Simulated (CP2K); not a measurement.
**C2H8BOP (SMILES COB(C)P) at MNDO**

Aim: the vertical electron affinity of C2H8BOP at MNDO, from 2 runs. 

The calculation is run with CP2K 2026.2.

2 further runs of the same task are left out: 2 set aside as unsound or not needed.

## 1. The structure to begin with

C2H8BOP has 13 atoms, charge 0, and is taken as a singlet. As SMILES, `COB(C)P`. The shape is that of a GFN2-xTB optimisation. This is one conformer, not always the lowest.

Bond lengths: C1–O2 1.405 Å, O2–B3 1.325 Å, B3–C4 1.587 Å, B3–P5 1.950 Å, C1–H6 1.096 Å, C1–H7 1.093 Å, C1–H8 1.091 Å, C4–H9 1.088 Å, C4–H10 1.089 Å, C4–H11 1.086 Å, P5–H12 1.385 Å, P5–H13 1.380 Å. Some angles: C1–O2–B3 126.3°, O2–B3–C4 117.7°, O2–B3–P5 122.3°, C4–B3–P5 119.9°, O2–C1–H6 111.5°, O2–C1–H7 109.0°, O2–C1–H8 108.3°, B3–C4–H9 111.4°, B3–C4–H10 110.7°, B3–C4–H11 112.1°.

## 2. Energy and gradient at MNDO

Contents of qs.inp:

```
&GLOBAL
 PROJECT qs
 RUN_TYPE ENERGY_FORCE
 PRINT_LEVEL MEDIUM
&END GLOBAL
&FORCE_EVAL
 METHOD QUICKSTEP
 &DFT
  &QS
   METHOD MNDO
   EPS_DEFAULT 1.0E-10
   &SE
    &COULOMB
     CUTOFF [angstrom] 50
     RC_RANGE [angstrom] 0
    &END COULOMB
    &EXCHANGE
     CUTOFF [angstrom] 50
     RC_RANGE [angstrom] 0
    &END EXCHANGE
   &END SE
  &END QS
  &POISSON
   PERIODIC NONE
   POISSON_SOLVER ANALYTIC
  &END POISSON
  &SCF
   SCF_GUESS ATOMIC
   EPS_SCF 1.0E-07
   MAX_SCF 80
   &DIAGONALIZATION
    ALGORITHM STANDARD
   &END DIAGONALIZATION
   &MIXING
    METHOD DIRECT_P_MIXING
    ALPHA 0.4
   &END MIXING
  &END SCF
  &PRINT
   &MOMENTS
    PERIODIC F
    REFERENCE COM
    MAX_MOMENT 1
   &END MOMENTS
   &MO ON
    ENERGIES T
    OCCUPATION_NUMBERS T
    NDIGITS 6
    &EACH
     QS_SCF 0
    &END EACH
    ADD_LAST NUMERIC
   &END MO
   &HIRSHFELD OFF
   &END HIRSHFELD
  &END PRINT
 &END DFT
 &SUBSYS
  &CELL
   ABC 17 15.9 15.9
   PERIODIC NONE
  &END CELL
  &COORD
   UNIT bohr
   C     -3.2613271    -1.9362134     1.1645437
   O     -1.4003815    -1.4419933    -0.6641820
   B      0.6223057     0.0024377    -0.3663612
   C      2.5275276     0.2294883    -2.6714491
   P      1.3828827     1.6921364     2.8183375
   H     -2.6623784    -1.3073692     3.0444811
   H     -5.0008767    -0.9556156     0.6371401
   H     -3.6134209    -3.9682548     1.1961022
   H      2.6732822     2.1703316    -3.3348186
   H      4.4233764    -0.3369760    -2.1075549
   H      1.9594570    -0.9385892    -4.2607655
   H     -0.6614041     3.3247463     2.7298039
   H      3.0109762     3.4658522     1.8147040
  &END COORD
  &TOPOLOGY
   &CENTER_COORDINATES
   &END CENTER_COORDINATES
  &END TOPOLOGY
 &END SUBSYS
 &PRINT
  &FORCES ON
  &END FORCES
 &END PRINT
&END FORCE_EVAL
```

Command:

```bash
$ OMP_NUM_THREADS=1 cp2k.psmp -i qs.inp -o qs.out
```

Output:

```text
CP2K| version string:                                       CP2K version 2026.2
[...]
 GLOBAL| Method name                                                        CP2K
[...]
 GLOBAL| Run type                                                   ENERGY_FORCE
[...]
                             - Atoms:                                         13
[...]
                             - Spherical basis functions:                     28
[...]
 Number of electrons:                                                         30
[...]
     1 P_Mix/Diag. 0.40E+00    0.0     0.81455613       -25.2966121702 -2.53E+01
[...]
    19 DIIS/Diag.  0.34E-07    0.0     0.00000007       -33.7944934383  4.97E-14
  *** SCF run converged in    19 steps ***
  Core-core repulsion energy [eV]:                           2181.17243639580329
  Core Hamiltonian energy [eV]:                             -1417.18190649337680
  Two-electron integral energy [eV]:                        -3367.17092618212064
  Electronic energy [eV]:                                   -3100.76736958443689
  Total energy [eV]:                                         -919.59493318863360
  Atomic reference energy [eV]:                               916.03592546981190
  Heat of formation [kcal/mol]:                               -82.07267423658720
[...]
 SE_DIPOLE| Moment [Debye]          1.41514672      -0.21470469       0.54089595
 SE_DIPOLE| Derivative [a.u.]       0.00000000       0.00000000       0.00000000
 ENERGY| Total FORCE_EVAL ( QS ) energy [hartree]            -33.794493438343373
 FORCES| Atomic forces [hartree/bohr]
 FORCES|   Atom     x               y               z               |f|
 FORCES|      1  1.21969767E-02  4.40105360E-03 -8.47382710E-03   1.54900374E-02
 FORCES|      2 -6.89112081E-03 -4.76032271E-03 -1.07523264E-03   8.44418993E-03
 FORCES|      3  2.86634086E-02  2.27800910E-02  1.88259522E-02   4.11696492E-02
 FORCES|      4 -1.38559780E-02 -1.96563024E-03  1.66387979E-02   2.17416979E-02
 FORCES|      5 -1.21674460E-02  1.53300330E-02 -4.35321445E-02   4.77294905E-02
 FORCES|      6 -5.06432647E-04  1.75300778E-03  1.70773776E-02   1.71745840E-02
 FORCES|      7 -1.63614424E-02  8.40955070E-03 -3.97647191E-03   1.88209901E-02
 FORCES|      8 -3.63169593E-03 -1.88659534E-02  9.84688227E-04   1.92375420E-02
 FORCES|      9 -2.65599357E-03  1.73691662E-02 -3.60189533E-03   1.79364401E-02
 FORCES|     10  1.39029967E-02 -6.82875162E-03  7.97366579E-03   1.74213809E-02
 FORCES|     11 -4.57009738E-03 -1.03822552E-02 -1.45803296E-02   1.84733058E-02
 FORCES|     12  1.46907574E-02 -1.29162399E-02  3.86275383E-03   1.99391191E-02
 FORCES|     13 -8.81393264E-03 -1.43237492E-02  9.87666547E-03   1.95039412E-02
[...]
```

Wall time 1.1 s (1 thread of AMD EPYC 7R43 (Zen 3), shared host); peak memory 0.18 GiB.

## 3. The doublet anion, same level

Changes to qs.inp since step 2:

```diff
@@ -1,3 +1,3 @@
 &GLOBAL
- PROJECT qs
+ PROJECT_NAME qs
  RUN_TYPE ENERGY_FORCE
@@ -6,4 +6,7 @@
 &FORCE_EVAL
- METHOD QUICKSTEP
+ METHOD Quickstep
  &DFT
+  CHARGE -1
+  MULTIPLICITY 2
+  LSD T
   &QS
@@ -22,2 +25,3 @@
   &END QS
+  # cluster boundary conditions
   &POISSON
@@ -26,2 +30,3 @@
   &END POISSON
+  # SCF settings
   &SCF
@@ -30,2 +35,3 @@
    MAX_SCF 80
+   ADDED_MOS 4
    &DIAGONALIZATION
@@ -58,4 +64,5 @@
  &SUBSYS
+  # vacuum box
   &CELL
-   ABC 17 15.9 15.9
+   ABC [angstrom] 17 15.9 15.9
    PERIODIC NONE
@@ -83,2 +90,3 @@
  &END SUBSYS
+ # extra output
  &PRINT
```

Command:

```bash
$ OMP_NUM_THREADS=1 cp2k.psmp -i qs.inp > qs.out 2>&1
```

Output:

```text
CP2K| version string:                                       CP2K version 2026.2
[...]
 GLOBAL| Method name                                                        CP2K
[...]
 GLOBAL| Run type                                                   ENERGY_FORCE
[...]
                             - Atoms:                                         13
[...]
                             - Spherical basis functions:                     28
[...]
 Number of electrons:                                                         16
[...]
     1 P_Mix/Diag. 0.40E+00    0.0     0.40152080       -25.5011687126 -2.55E+01
[...]
    39 DIIS/Diag.  0.56E-07    0.0     0.00000006       -33.7818499803 -2.34E-13
  *** SCF run converged in    39 steps ***
  Core-core repulsion energy [eV]:                           2181.17243639580329
  Core Hamiltonian energy [eV]:                             -1445.40635711565528
  Two-electron integral energy [eV]:                        -3310.03393295628803
  Electronic energy [eV]:                                   -3100.42332359379952
  Total energy [eV]:                                         -919.25088719799567
  Atomic reference energy [eV]:                               916.03592546981190
  Heat of formation [kcal/mol]:                               -74.13878458450898
[...]
 SE_DIPOLE| Moment [Debye]          2.72922639       1.28257154       0.74888789
 SE_DIPOLE| Derivative [a.u.]       0.00000000       0.00000000       0.00000000
 ENERGY| Total FORCE_EVAL ( QS ) energy [hartree]            -33.781849980279979
 FORCES| Atomic forces [hartree/bohr]
 FORCES|   Atom     x               y               z               |f|
 FORCES|      1  3.73587792E-02  1.55623506E-02 -2.16781226E-02   4.59108499E-02
 FORCES|      2 -4.92110641E-02 -4.44081222E-02 -7.31626073E-03   6.66883635E-02
 FORCES|      3  2.88387798E-02  5.14352728E-02  1.92491448E-02   6.20305738E-02
 FORCES|      4 -6.41798129E-03 -1.22482667E-02  5.83577329E-03   1.50088897E-02
 FORCES|      5  9.11792946E-04  2.96437686E-02 -7.90947634E-03   3.06943676E-02
 FORCES|      6 -2.83289621E-03  6.80276450E-04  1.78201434E-02   1.80567325E-02
 FORCES|      7 -1.94165894E-02  7.66224810E-03 -3.22296022E-03   2.11211141E-02
 FORCES|      8 -6.54375210E-03 -2.15435937E-02  2.23455214E-03   2.26260987E-02
 FORCES|      9 -3.10688724E-03  1.77824311E-02 -3.91845193E-03   1.84721918E-02
 FORCES|     10  1.59736813E-02 -7.01218649E-03  5.82573813E-03   1.83920765E-02
 FORCES|     11 -1.39807791E-03 -1.10456122E-02 -2.09083621E-02   2.36879669E-02
 FORCES|     12  1.41411387E-02 -1.31206442E-02  3.01242196E-03   1.95242873E-02
 FORCES|     13 -8.29692370E-03 -1.33879221E-02  1.09758601E-02   1.91975235E-02
[...]
```

Run time: 1.1 s. Hardware: 1 thread of AMD EPYC 7R43 (Zen 3), shared host; peak memory 0.18 GiB.

## 4. What came out

Level: MNDO.

| quantity | value |
| --- | --- |
| singlet C2H8BOP: total energy | -33.79449 Eh |
| singlet C2H8BOP: dipole moment | 1.53 D |
| singlet C2H8BOP: HOMO energy | -10.28 eV |
| singlet C2H8BOP: heat of formation at this unrelaxed shape | -82.1 kcal/mol |
| singlet C2H8BOP: largest force on an atom | 2.454 eV/Å |
| doublet anion: total energy | -33.78185 Eh |
| doublet anion: HOMO energy (highest over α and β) | -0.09 eV |
| doublet anion: LUMO energy (lowest over α and β) | 7.31 eV |
| doublet anion: heat of formation at this unrelaxed shape | -74.1 kcal/mol |
| doublet anion: largest force on an atom | 3.429 eV/Å |
| vertical electron affinity (to the doublet anion) | -0.344 eV |

What this shows: The anion lies 0.34 eV (33.2 kJ/mol) above the neutral: the electron isn't bound at this level. The largest force (singlet C2H8BOP) is 2.45 eV/Å: the shape isn't a stationary point for this species at this level.
